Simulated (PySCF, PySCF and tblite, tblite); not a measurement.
**C5H4BF3: a path driven as rotation about a bond, and NMR exchange**

How fast is rotation about a bond in C5H4BF3 (`FB(F)/C=C\[C@H]1C=C1F`), and when do the exchanging lines merge?

Programs: PySCF 2.14.0 with density-fitted response routines of our own, and tblite 0.8.0. All values are computed, except where a source is named. Atoms count from 0 throughout.

## 1. The starting structure

13 atoms, charge 0, multiplicity 1; geometry from: force field or distance geometry start.

Bonds of the start (Å): B1–C3 1.58, B1–F2 1.46, C3–C4 1.34, C3–H9 1.08, C4–C5 1.51, C4–H10 1.09, C5–C6 1.40, C5–C7 1.39, C5–H11 1.11, C6–C7 1.45, C6–H12 1.10, C7–F8 1.36, F0–B1 1.44.

## 2. GFN2-xTB relaxation, start minimum

What the job is given:

```
{"job": {"xc": "GFN2-xTB", "basis": "xTB", "kind": "relax"}, "charge": 0, "multiplicity": 1}
F      1.380500    -1.891300     0.070800
B      2.084400    -0.639700     0.222700
F      3.502400    -0.686400     0.573200
C      1.377700     0.759900     0.049700
C      0.082100     0.931900    -0.246600
C     -0.887700    -0.192800    -0.505900
C     -1.503100    -0.663800     0.656200
C     -2.215700     0.167100    -0.287400
F     -3.348200     0.798000    -0.683800
H      1.993600     1.630500     0.210200
H     -0.278200     1.953800    -0.356900
H     -0.714400    -0.932700    -1.312900
H     -1.477800    -1.233900     1.592900
```

Run with:

```
> OMP_NUM_THREADS=1 python ens_run.py task.json out
```

This one command runs the whole study; its stages follow in the order run.

The log of the run:

```text
step      E/eV     max force
  0    -763.73993    6.987
  1    -765.16081    2.507
  2    -765.39605    4.913
  3    -765.55099    1.830
  4    -765.61379    0.555
  5    -765.63852    0.400
  6    -765.65856    0.432
  7    -765.66711    0.230
  8    -765.67598    0.257
  9    -765.68525    0.316
 10    -765.69202    0.276
 11    -765.69543    0.140
 12    -765.69748    0.116
 13    -765.69935    0.144
 14    -765.70109    0.144
 15    -765.70249    0.121
 16    -765.70406    0.121
 17    -765.70619    0.187
 18    -765.70848    0.205
 19    -765.71023    0.127
 20    -765.71149    0.101
 21    -765.71276    0.113
 22    -765.71430    0.156
 23    -765.71569    0.126
 24    -765.71646    0.059
 25    -765.71685    0.065
 26    -765.71721    0.067
 27    -765.71775    0.096
 28    -765.71864    0.115
 29    -765.72005    0.125
 30    -765.72193    0.151
 31    -765.72407    0.155
 32    -765.72626    0.127
 33    -765.72831    0.171
 34    -765.73066    0.188
 35    -765.73343    0.170
 36    -765.73580    0.134
 37    -765.73763    0.097
 38    -765.73967    0.147
 39    -765.74278    0.172
 40    -765.74630    0.386
 41    -765.75031    0.209
 42    -765.75486    0.260
 43    -765.76006    0.330
 44    -765.76634    0.390
 45    -765.77478    0.403
 46    -765.78181    0.249
 47    -765.78916    0.346
 48    -765.79649    0.358
 49    -765.80434    0.241
 50    -765.81477    0.558
 51    -765.82295    0.341
 52    -765.82946    0.385
 53    -765.83536    0.164
 54    -765.84081    0.173
 55    -765.84385    0.447
 56    -765.84582    0.129
 57    -765.84725    0.091
 58    -765.84831    0.142
 59    -765.84907    0.106
 60    -765.84980    0.084
 61    -765.85064    0.054
 62    -765.85115    0.084
 63    -765.85163    0.095
 64    -765.85231    0.094
 65    -765.85319    0.083
 66    -765.85394    0.061
 67    -765.85436    0.040
 68    -765.85458    0.041
 69    -765.85482    0.047
 70    -765.85520    0.057
 71    -765.85576    0.049
 72    -765.85603    0.038
 73    -765.85619    0.044
 74    -765.85633    0.037
 75    -765.85649    0.037
 76    -765.85664    0.027
 77    -765.85672    0.029
 78    -765.85677    0.024
 79    -765.85681    0.013
 80    -765.85684    0.014
 81    -765.85688    0.021
 82    -765.85691    0.025
 83    -765.85693    0.021
 84    -765.85696    0.013
 85    -765.85699    0.015
 86    -765.85703    0.026
 87    -765.85708    0.032
 88    -765.85712    0.027
 89    -765.85715    0.020
 90    -765.85718    0.011
 91    -765.85719    0.008
 92    -765.85720    0.006
 93    -765.85720    0.005
 94    -765.85721    0.005
 95    -765.85721    0.005
 96    -765.85721    0.004
 97    -765.85722    0.005
 98    -765.85722    0.005
 99    -765.85723    0.005
100    -765.85723    0.004
101    -765.85723    0.004
102    -765.85724    0.004
103    -765.85724    0.004
104    -765.85724    0.004
105    -765.85724    0.005
106    -765.85724    0.004
107    -765.85725    0.004
108    -765.85725    0.005
109    -765.85725    0.006
110    -765.85726    0.007
111    -765.85726    0.008
112    -765.85726    0.007
113    -765.85727    0.006
114    -765.85728    0.008
115    -765.85728    0.009
116    -765.85729    0.007
117    -765.85729    0.006
118    -765.85730    0.004
119    -765.85730    0.003
```

The energy fell by 2.117 eV, and the atoms moved 0.81 Å (root mean square).

## 3. Relaxed scan, rotation

What the job is given:

```
{"job": {"xc": "GFN2-xTB", "basis": "xTB", "coordinate": [["t", [0, 1, 3, 4], 0.25], ["t", [0, 1, 3, 9], 0.25], ["t", [2, 1, 3, 4], 0.25], ["t", [2, 1, 3, 9], 0.25]], "kind": "drive"}, "charge": 0, "multiplicity": 1}
F      1.838039    -1.762720    -0.572252
B      2.308465    -0.555822    -0.297701
F      3.626421    -0.481356    -0.384628
C      1.467274     0.676402     0.092063
C      0.133788     0.765372     0.217363
C     -0.828375    -0.317066     0.001772
C     -2.172668    -0.286002     0.757928
C     -2.204907     0.014835    -0.495275
F     -2.865694     0.373872    -1.569580
H      2.036078     1.577513     0.284500
H     -0.312632     1.712967     0.500093
H     -0.399240    -1.278449    -0.253774
H     -2.630938    -0.439060     1.701764
```

The log of the run:

```text
point  coordinate     E/eV
  0    104.500     -765.84699
  1    119.400     -765.82008
  2    134.300     -765.77924
  3    149.300     -765.73570
  4    164.500     -765.70270
  5    179.700     -765.69080
  6    194.900     -765.70351
  7    210.000     -765.73698
  8    225.100     -765.78029
  9    240.000     -765.82052
 10    254.900     -765.84740
 11    269.700     -765.85637
```

The highest point is number 5, 3.6 kcal/mol above the first.

## 4. Nudged elastic band, leg 1

Changed since step 3:

```diff
@@ -1,2 +1,2 @@
-{"job": {"xc": "GFN2-xTB", "basis": "xTB", "coordinate": [["t", [0, 1, 3, 4], 0.25], ["t", [0, 1, 3, 9], 0.25], ["t", [2, 1, 3, 4], 0.25], ["t", [2, 1, 3, 9], 0.25]], "kind": "drive"}, "charge": 0, "multiplicity": 1}
+{"job": {"xc": "GFN2-xTB", "basis": "xTB", "kind": "neb"}, "charge": 0, "multiplicity": 1}
 F      1.838039    -1.762720    -0.572252
```

The log of the run:

```text
image   E - E0 / eV
  0       0.0000
  1       0.0378
  2       0.1247
  3       0.1662
  4       0.1053
  5       0.0256
  6       0.0000
```

The highest point is number 3, 3.8 kcal/mol above the first.

## 5. Saddle search, leg 1

What the job is given:

```
{"job": {"xc": "GFN2-xTB", "basis": "xTB", "kind": "saddle"}, "charge": 0, "multiplicity": 1}
F      2.516253    -0.982745    -1.572207
B      2.237047    -0.565377    -0.352842
F      2.728117    -1.345462     0.591347
C      1.447829     0.751883    -0.057018
C      0.135998     0.854062     0.144159
C     -0.783486    -0.294579     0.092245
C     -2.095482    -0.273072     0.892486
C     -2.187449    -0.109858    -0.385523
F     -2.912737     0.090617    -1.461503
H      2.041956     1.656939    -0.019456
H     -0.324634     1.812320     0.349646
H     -0.283434    -1.246110    -0.083084
H     -2.519978    -0.348618     1.861749
```

The log of the run:

```text
step      E/eV     max force
  0    -765.69110   0.0267
  1    -765.69099   0.0383
  2    -765.69103   0.0032
lowest wavenumbers (cm-1): -56.0 41.3 79.8 120.2 225.2 293.2
```

Point group C1; 1 imaginary mode, 56i cm⁻¹, carried by F2, F0. Steps downhill from it reached both ends.

## 6. Shieldings, start: BP86/pcSseg-1

What the job is given:

```
{"job": {"kind": "nmr", "xc": "BP86", "basis": "pcSseg-1", "pop": false}, "charge": 0, "multiplicity": 1}
F      1.838039    -1.762720    -0.572252
B      2.308465    -0.555822    -0.297701
F      3.626421    -0.481356    -0.384628
C      1.467274     0.676402     0.092063
C      0.133788     0.765372     0.217363
C     -0.828375    -0.317066     0.001772
C     -2.172668    -0.286002     0.757928
C     -2.204907     0.014835    -0.495275
F     -2.865694     0.373872    -1.569580
H      2.036078     1.577513     0.284500
H     -0.312632     1.712967     0.500093
H     -0.399240    -1.278449    -0.253774
H     -2.630938    -0.439060     1.701764
```

The log of the run:

```text
coarse grid: 12256 points
cycle   1  E = -517.0587985695  dE =  1.273e+00  |g| = 8.312e-01  |ddm| = 3.460e+00
cycle   2  E = -516.8118118949  dE =  2.470e-01  |g| = 1.445e+00  |ddm| = 1.510e+00
cycle   3  E = -517.1668378922  dE = -3.550e-01  |g| = 2.659e-01  |ddm| = 1.054e+00
cycle   4  E = -517.1833194192  dE = -1.648e-02  |g| = 9.300e-02  |ddm| = 3.081e-01
cycle   5  E = -517.1851145500  dE = -1.795e-03  |g| = 3.199e-02  |ddm| = 8.845e-02
cycle   6  E = -517.1853309351  dE = -2.164e-04  |g| = 7.262e-03  |ddm| = 3.092e-02
cycle   7  E = -517.1853412579  dE = -1.032e-05  |g| = 3.989e-03  |ddm| = 1.034e-02
cycle   8  E = -517.1853431845  dE = -1.927e-06  |g| = 1.261e-03  |ddm| = 3.890e-03
final grid: 123552 points
cycle   9  E = -517.2753561629  dE = -9.567e-05  |g| = 9.982e-03  |ddm| = 3.716e-02
cycle  10  E = -517.2753196062  dE =  3.656e-05  |g| = 1.744e-02  |ddm| = 1.693e-02
cycle  11  E = -517.2753693009  dE = -4.969e-05  |g| = 3.034e-03  |ddm| = 1.300e-02
cycle  12  E = -517.2753717630  dE = -2.462e-06  |g| = 6.918e-04  |ddm| = 3.005e-03
cycle  13  E = -517.2753718183  dE = -5.530e-08  |g| = 2.079e-04  |ddm| = 6.761e-04
cycle  14  E = -517.2753718264  dE = -8.177e-09  |g| = 8.982e-05  |ddm| = 2.267e-04
cycle  15  E = -517.2753718283  dE = -1.830e-09  |g| = 3.010e-05  |ddm| = 9.258e-05
cycle  16  E = -517.2753718285  dE = -2.108e-10  |g| = 9.852e-06  |ddm| = 3.137e-05
converged SCF energy = -517.2753718285

GIAO shielding tensors (ppm)
atom      isotropic    diamagn.    paramagn.     s11        s22        s33       span
  0 F      242.968     471.606    -228.638     90.785    284.143    353.976    263.191
  1 B       72.733     193.760    -121.026     60.683     76.253     81.264     20.581
  2 F      227.605     465.792    -238.187     73.356    268.355    341.104    267.748
  3 C       62.363     256.311    -193.948    -38.544     61.124    164.510    203.053
  4 C        3.290     253.928    -250.638   -116.262      5.771    120.362    236.624
  5 C      137.901     243.350    -105.449     86.819    131.777    195.108    108.288
  6 C      105.868     257.418    -151.550     26.819    130.703    160.083    133.265
  7 C       23.072     256.617    -233.545    -98.659     53.967    113.908    212.568
  8 F      290.446     470.247    -179.801    151.623    246.582    473.133    321.510
  9 H       26.012      30.178      -4.166     24.480     24.562     28.993      4.513
 10 H       24.985      31.932      -6.946     21.473     24.926     28.558      7.085
 11 H       27.604      31.193      -3.589     20.770     28.691     33.353     12.583
 12 H       26.748      32.174      -5.427     24.157     25.466     30.620      6.462
```

It took 23 s on 1 thread of Arm Neoverse V2, shared host; peak memory 0.66 GiB.

This run: HOMO -6.73 eV, LUMO -2.57 eV; dipole 2.54 D.

## 7. Shieldings, saddle of leg 1: BP86/pcSseg-1

What the job is given:

```
{"job": {"kind": "nmr", "xc": "BP86", "basis": "pcSseg-1", "pop": false}, "charge": 0, "multiplicity": 1}
F      2.475462    -1.018821    -1.553059
B      2.234576    -0.568616    -0.337099
F      2.760612    -1.319761     0.611553
C      1.450948     0.753590    -0.047807
C      0.135655     0.859843     0.125333
C     -0.783775    -0.288209     0.064890
C     -2.081036    -0.281575     0.888858
C     -2.196673    -0.103701    -0.385195
F     -2.945386     0.102643    -1.444021
H      2.047888     1.655434     0.014194
H     -0.326173     1.818944     0.322742
H     -0.285056    -1.237531    -0.124858
H     -2.487042    -0.372240     1.864469
```

The log of the run:

```text
coarse grid: 12256 points
cycle   1  E = -517.0465870250  dE =  1.285e+00  |g| = 8.390e-01  |ddm| = 3.466e+00
cycle   2  E = -516.7960700572  dE =  2.505e-01  |g| = 1.463e+00  |ddm| = 1.442e+00
cycle   3  E = -517.1600764864  dE = -3.640e-01  |g| = 2.540e-01  |ddm| = 9.853e-01
cycle   4  E = -517.1746164678  dE = -1.454e-02  |g| = 9.227e-02  |ddm| = 2.992e-01
cycle   5  E = -517.1763779738  dE = -1.762e-03  |g| = 3.196e-02  |ddm| = 9.054e-02
cycle   6  E = -517.1765947114  dE = -2.167e-04  |g| = 6.411e-03  |ddm| = 2.993e-02
cycle   7  E = -517.1766018139  dE = -7.103e-06  |g| = 3.350e-03  |ddm| = 9.299e-03
cycle   8  E = -517.1766039899  dE = -2.176e-06  |g| = 8.970e-04  |ddm| = 3.357e-03
final grid: 123552 points
cycle   9  E = -517.2669497911  dE = -9.893e-05  |g| = 9.269e-03  |ddm| = 3.260e-02
cycle  10  E = -517.2669231587  dE =  2.663e-05  |g| = 1.561e-02  |ddm| = 1.346e-02
cycle  11  E = -517.2669613885  dE = -3.823e-05  |g| = 2.227e-03  |ddm| = 9.902e-03
cycle  12  E = -517.2669626223  dE = -1.234e-06  |g| = 7.252e-04  |ddm| = 2.482e-03
cycle  13  E = -517.2669627513  dE = -1.290e-07  |g| = 2.354e-04  |ddm| = 6.784e-04
cycle  14  E = -517.2669627630  dE = -1.168e-08  |g| = 5.968e-05  |ddm| = 2.292e-04
cycle  15  E = -517.2669627637  dE = -6.924e-10  |g| = 2.887e-05  |ddm| = 7.616e-05
converged SCF energy = -517.2669627637

GIAO shielding tensors (ppm)
atom      isotropic    diamagn.    paramagn.     s11        s22        s33       span
  0 F      213.749     467.212    -253.462     30.477    252.182    358.589    328.111
  1 B       69.389     193.917    -124.528     49.502     76.327     82.338     32.836
  2 F      215.233     467.021    -251.788     33.290    253.940    358.470    325.180
  3 C       60.929     261.392    -200.463    -42.719     65.553    159.952    202.672
  4 C       23.861     253.323    -229.463    -85.320     31.098    125.804    211.124
  5 C      134.688     244.275    -109.587     94.058    114.458    195.549    101.491
  6 C      103.450     257.018    -153.568     24.376    124.104    161.869    137.493
  7 C       21.260     256.261    -235.002   -100.404     55.615    108.568    208.972
  8 F      290.103     470.335    -180.232    148.399    244.128    477.783    329.384
  9 H       26.053      29.750      -3.697     24.622     25.524     28.013      3.390
 10 H       25.743      32.185      -6.442     23.434     25.585     28.210      4.776
 11 H       28.818      32.094      -3.275     23.353     30.042     33.060      9.707
 12 H       26.636      32.291      -5.655     24.265     25.461     30.183      5.917
```

Wall time 21 s (1 thread of Arm Neoverse V2, shared host); peak memory 0.66 GiB.

This run: HOMO -6.59 eV, LUMO -1.74 eV; dipole 2.01 D.

## 8. Kinetics and line shapes

What the job is given:

```
{"job": {"smiles": "FB(F)/C=C\\C1C=C1F", "charge": 0, "mult": 1, "motion": "rotation", "what": "aryl or vinyl borane", "atoms": [1, 3], "drives": [{"terms": [["t", [0, 1, 3, 4], 0.25], ["t", [0, 1, 3, 9], 0.25], ["t", [2, 1, 3, 4], 0.25], ["t", [2, 1, 3, 9], 0.25]], "by": 180, "n": 12}], "study": "path", "level": {"kind": "nmr", "xc": "BP86", "basis": "pcSseg-1"}, "fields": [60, 80, 900], "first": 5, "seed": 244, "kind": "path"}, "charge": 0, "multiplicity": 1}
F      1.838039    -1.762720    -0.572252
B      2.308465    -0.555822    -0.297701
F      3.626421    -0.481356    -0.384628
C      1.467274     0.676402     0.092063
C      0.133788     0.765372     0.217363
C     -0.828375    -0.317066     0.001772
C     -2.172668    -0.286002     0.757928
C     -2.204907     0.014835    -0.495275
F     -2.865694     0.373872    -1.569580
H      2.036078     1.577513     0.284500
H     -0.312632     1.712967     0.500093
H     -0.399240    -1.278449    -0.253774
H     -2.630938    -0.439060     1.701764
```

The log of the run:

```text
stationary points (kcal/mol above the start)
  n  kind          group   xTB      DFT    lowest mode
  0  minimum      C1       0.00     0.00      39.1
  1  saddle       C1       3.83     5.25     -56.0
  2  minimum      C1       0.00     0.00      38.9

GFN2-xTB energies: T/K, barrier G, reaction G (kcal/mol), k forward, k back (1/s)
 150.00     3.57    -0.00   3.87e+07   3.86e+07
 200.00     3.67    -0.00   8.13e+08   8.11e+08
 250.00     3.78    -0.00   5.13e+09   5.11e+09
 298.15     3.91    -0.00    1.7e+10    1.7e+10
 350.00     4.05    -0.00    4.3e+10   4.29e+10
 400.00     4.20    -0.00   8.44e+10   8.42e+10
 500.00     4.53    -0.00   2.19e+11   2.18e+11

BP86/pcSseg-1 + D3(BJ) energies: T/K, barrier G, reaction G (kcal/mol), k forward, k back (1/s)
 150.00     5.00    -0.00   3.29e+05   3.28e+05
 200.00     5.09    -0.00   2.28e+07   2.27e+07
 250.00     5.21    -0.00   2.94e+08   2.93e+08
 298.15     5.33    -0.00   1.54e+09   1.54e+09
 350.00     5.47    -0.00   5.58e+09   5.57e+09
 400.00     5.62    -0.00   1.41e+10   1.41e+10
 500.00     5.95    -0.00   5.24e+10   5.23e+10
```

Barriers by level (kcal/mol; entropies in cal/(mol K)). Zero-point and thermal terms come from xTB in every row. ΔG‡ leaves symmetry out; the rate counts equivalent paths (a factor of 2); effective ΔG‡, where given, is the barrier that would give that rate by Eyring's equation alone:

```
                 level   ΔE‡  with zero-point   ΔH‡   ΔS‡  ΔG‡ (298 K)  ΔE of reaction  k at 298 K (1/s)  effective ΔG‡
              GFN2-xTB  3.83             3.44  2.98  -3.1         3.91            0.00           1.7e+10           3.50
BP86/pcSseg-1 + D3(BJ)  5.26             4.87  4.40  -3.1         5.33            0.00           1.5e+09           4.92
```

Sites that the driver pairs across this motion, and where their lines would merge (no couplings; faster rotations or exchange between molecules can average them sooner):

```
nucleus  sites: shielding (ppm)  proton frequency (MHz)  spread (Hz)  coalescence (K)  lines at 298 K
    19F    F0: 243.0; F2: 227.6                      60          868              115               1
    19F    F0: 243.0; F2: 227.6                      80         1157              117               1
    19F    F0: 243.0; F2: 227.6                     900        13015              131               1
```

## 9. Outcome

| quantity | value |
| --- | --- |
| barrier (BP86/pcSseg-1 + D3(BJ)) | ΔE‡ 5.3, ΔG‡(298 K) 5.3 kcal/mol |
| barrier (GFN2-xTB) | ΔE‡ 3.8 kcal/mol |
| rate at 298 K | 1.5e+09 s⁻¹ |
| end of the path | the start, renumbered or mirrored |
| coalescence of 19F F0 | 131 K at 900 MHz |

What this shows: The barrier is 5.3 kcal/mol at the DFT level (xTB: 3.8); with thermal terms and the count of paths the DFT value gives a rate of 1.5e+09 s⁻¹ at 298 K. An error of 1.4 kcal/mol changes that rate tenfold. The 19F lines of F0 and its partners, 13015 Hz apart at 900 MHz, merge at 131 K, so by this path alone the exchange at 298 K is fast for them; other paths were not followed.
